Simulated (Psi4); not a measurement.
# r2SCAN/def2-TZVP run of GeClF (SMILES [F][Ge][Cl])

What is the vertical ionisation energy of GeClF at r2SCAN/def2-TZVP? 

The calculation is run with Psi4 1.11.

## Step 1: Starting point

GeClF has 3 atoms, charge 0, and is taken as a singlet. As SMILES, `[F][Ge][Cl]`. The shape is that of a PBE0-D4/def2-TZVP optimisation.

Bond lengths: F1–Ge2 1.748 Å, Ge2–Cl3 2.180 Å. Angles: F1–Ge2–Cl3 98.3°.

## Step 2: The energy at r2SCAN/def2-TZVP

File calc.dat:

```
memory 2200 mb

molecule system {
  0 1
  F      0.110400     1.418700     0.206200
  Ge    -0.762800     0.035600    -0.410300
  Cl     0.641600    -1.519100     0.191000
  symmetry c1
  no_reorient
  no_com
}

set basis def2-TZVP
set puream true
set e_convergence 1e-09
set d_convergence 1e-08
set scf_type pk
set dft_radial_points 99
set dft_spherical_points 590

E, wfn = energy("r2scan", return_wfn=True)
```

The run is started by

```console
$ psi4 -i calc.dat -o calc.out -n 1
```

calc.out:

```text
[...]
  Running in c1 symmetry.
[...]
  Nuclear repulsion =  246.377351934708969
[...]
  Multiplicity = 1
[...]
  Nalpha       = 29
  Nbeta        = 29
[...]
    Number of basis functions: 116
[...]
   @RKS iter   1: -2635.64073445106260   -1.95370e+00   2.63599e-02 DIIS/ADIIS
[...]
   @RKS iter  13: -2637.10869996543579   -4.09273e-12   3.07361e-09 DIIS
[...]
    Orbital Energies [Eh]
    ---------------------
    Doubly Occupied:
       1A   -398.212788     2A   -101.186649     3A    -49.647039
       4A    -44.138367     5A    -44.136514     6A    -44.135599
       7A    -24.472459     8A     -9.364007     9A     -7.104374
      10A     -7.101698    11A     -7.099898    12A     -6.214188
      13A     -4.369980    14A     -4.364332    15A     -4.360897
      16A     -1.195125    17A     -1.179273    18A     -1.179050
      19A     -1.176421    20A     -1.172110    21A     -1.103662
      22A     -0.783150    23A     -0.506806    24A     -0.399449
      25A     -0.385615    26A     -0.379181    27A     -0.316962
      28A     -0.306650    29A     -0.278573
[...]
  @RKS Final Energy: -2637.10869996543579
   => Energetics <=
    Nuclear Repulsion Energy =            246.3773519347089689
    One-Electron Energy =               -4161.0003808419887719
    Two-Electron Energy =                1395.2484891658691595
    DFT Exchange-Correlation Energy =    -117.7341602240253309
    Empirical Dispersion Energy =           0.0000000000000000
    VV10 Nonlocal Energy =                  0.0000000000000000
    Total Energy =                      -2637.1086999654357896
[...]
 Multipole Moments:
 ------------------------------------------------------------------------------------
     Multipole            Electronic (a.u.)      Nuclear  (a.u.)        Total (a.u.)
 ------------------------------------------------------------------------------------
 L = 1.  Multiply by 2.5417464519 to convert [e a0] to [Debye]
 Dipole X            :         22.9155057          -23.6382062           -0.7227005
 Dipole Y            :         22.4519977          -22.5202442           -0.0682464
 Dipole Z            :         14.7693664          -15.1684537           -0.3990872
 Magnitude           :                                                    0.8283865
[...]
```

Wall time 31 s (1 thread of Intel Xeon Platinum 8259CL at 2.50GHz (Skylake/Cascade Lake), shared host); peak memory 0.76 GiB.

## Step 3: The doublet cation: energy and forces at U-r2SCAN/def2-TZVP

File calc.py:

```python
import psi4

psi4.set_memory('2200 MB')
psi4.set_num_threads(1)
psi4.core.set_output_file('clfge.out', False)

molecule = psi4.geometry("""
1 2
F      0.110400     1.418700     0.206200
Ge    -0.762800     0.035600    -0.410300
Cl     0.641600    -1.519100     0.191000
symmetry c1
no_reorient
no_com
""")

psi4.set_options({
    'basis': 'def2-TZVP',
    'reference': 'uks',
    'puream': True,
    'e_convergence': 1e-09,
    'd_convergence': 1e-08,
    'scf_type': 'pk',
    'dft_radial_points': 99,
    'dft_spherical_points': 590,
    'maxiter': 100,
})

result, w = psi4.gradient("r2scan", return_wfn=True)
psi4.oeprop(w, "MULLIKEN_CHARGES", "LOWDIN_CHARGES", "MAYER_INDICES")
print('gradient / Eh bohr^-1')
print(result.np.round(6))
print(f'energy = {w.energy():.10f} Eh')
```

The run is started by

```console
$ python calc.py
```

clfge.out:

```text
[...]
  Running in c1 symmetry.
[...]
  Nuclear repulsion =  246.377351934708969
[...]
  Multiplicity = 2
[...]
  Nalpha       = 29
  Nbeta        = 28
[...]
    Number of basis functions: 116
[...]
   @UKS iter   1: -2635.11608699798717   -1.42905e+00   2.65433e-02 DIIS/ADIIS
[...]
   @UKS iter  18: -2636.71293400830382    4.54747e-13   2.41879e-09 DIIS
[...]
   @S^2 Observed:                7.591355695E-01
[...]
  @UKS Final Energy: -2636.71293400830382
   => Energetics <=
    Nuclear Repulsion Energy =            246.3773519347089689
    One-Electron Energy =               -4144.4275867707128782
    Two-Electron Energy =                1378.7339539321783377
    DFT Exchange-Correlation Energy =    -117.3966531044783324
    Empirical Dispersion Energy =           0.0000000000000000
    VV10 Nonlocal Energy =                  0.0000000000000000
    Total Energy =                      -2636.7129340083038187
  UHF NO Occupations:
  HONO-2 :   27  A 1.9994591
  HONO-1 :   28  A 1.9966738
[...]
 Multipole Moments:
 ------------------------------------------------------------------------------------
     Multipole            Electronic (a.u.)      Nuclear  (a.u.)        Total (a.u.)
 ------------------------------------------------------------------------------------
 L = 1.  Multiply by 2.5417464519 to convert [e a0] to [Debye]
 Dipole X            :         22.3284989          -23.6382062           -1.3097073
 Dipole Y            :         21.7870615          -22.5202442           -0.7331827
 Dipole Z            :         14.3819276          -15.1684537           -0.7865261
 Magnitude           :                                                    1.6945540
[...]
  -Total Gradient:
     Atom            X                  Y                   Z
    ------   -----------------  -----------------  -----------------
       1        0.024013214104     0.016688007470     0.014749546610
       2       -0.043165636295    -0.008865883221    -0.024331361264
       3        0.019441917922    -0.008252037803     0.009694463204
[...]
  Mulliken Charges: (a.u.)
   Center  Symbol    Alpha    Beta     Spin     Total
       1     F     4.66892  4.53067  0.13825 -0.19959
       2    GE    15.67026 15.20927  0.46099  1.12047
       3    CL     8.66082  8.26006  0.40076  0.07912
   Total alpha = 29.00000, Total beta = 28.00000, Total charge =  1.00000
  Lowdin Charges: (a.u.)
   Center  Symbol    Alpha    Beta     Spin     Total
       1     F     4.58311  4.45249  0.13062 -0.03561
       2    GE    15.93698 15.42114  0.51584  0.64189
       3    CL     8.47991  8.12637  0.35354  0.39372
[...]
```

On the terminal:

```text
gradient / Eh bohr^-1
[[ 0.024013  0.016688  0.01475 ]
 [-0.043166 -0.008866 -0.024331]
 [ 0.019442 -0.008252  0.009694]]
energy = -2636.7129340083 Eh
```

It took 74 s on 1 thread of Intel Xeon Platinum 8259CL at 2.50GHz (Skylake/Cascade Lake), shared host; peak memory 0.76 GiB.

## Step 4: What came out

At r2SCAN/def2-TZVP:

| quantity | value |
| --- | --- |
| singlet GeClF: total energy | -2637.10870 Eh |
| singlet GeClF: dipole moment | 2.11 D |
| singlet GeClF: HOMO energy | -7.58 eV |
| singlet GeClF: LUMO energy | -3.57 eV |
| singlet GeClF: HOMO–LUMO gap | 4.01 eV |
| doublet cation: total energy | -2636.71293 Eh |
| doublet cation: HOMO energy (highest over α and β) | -15.05 eV |
| doublet cation: LUMO energy (lowest over α and β) | -13.85 eV |
| doublet cation: ⟨S²⟩ | 0.759 |
| doublet cation: largest force on an atom | 2.588 eV/Å |
| vertical ionisation energy (to the doublet cation) | 10.769 eV |

What this shows: Removing an electron at fixed nuclei costs 10.77 eV (248 kcal/mol). −ε(HOMO) before ionisation, 7.58 eV, is 3.19 eV below this ionisation energy. Mulliken charges (doublet cation) run from -0.20 on F1 to +1.12 on Ge2.
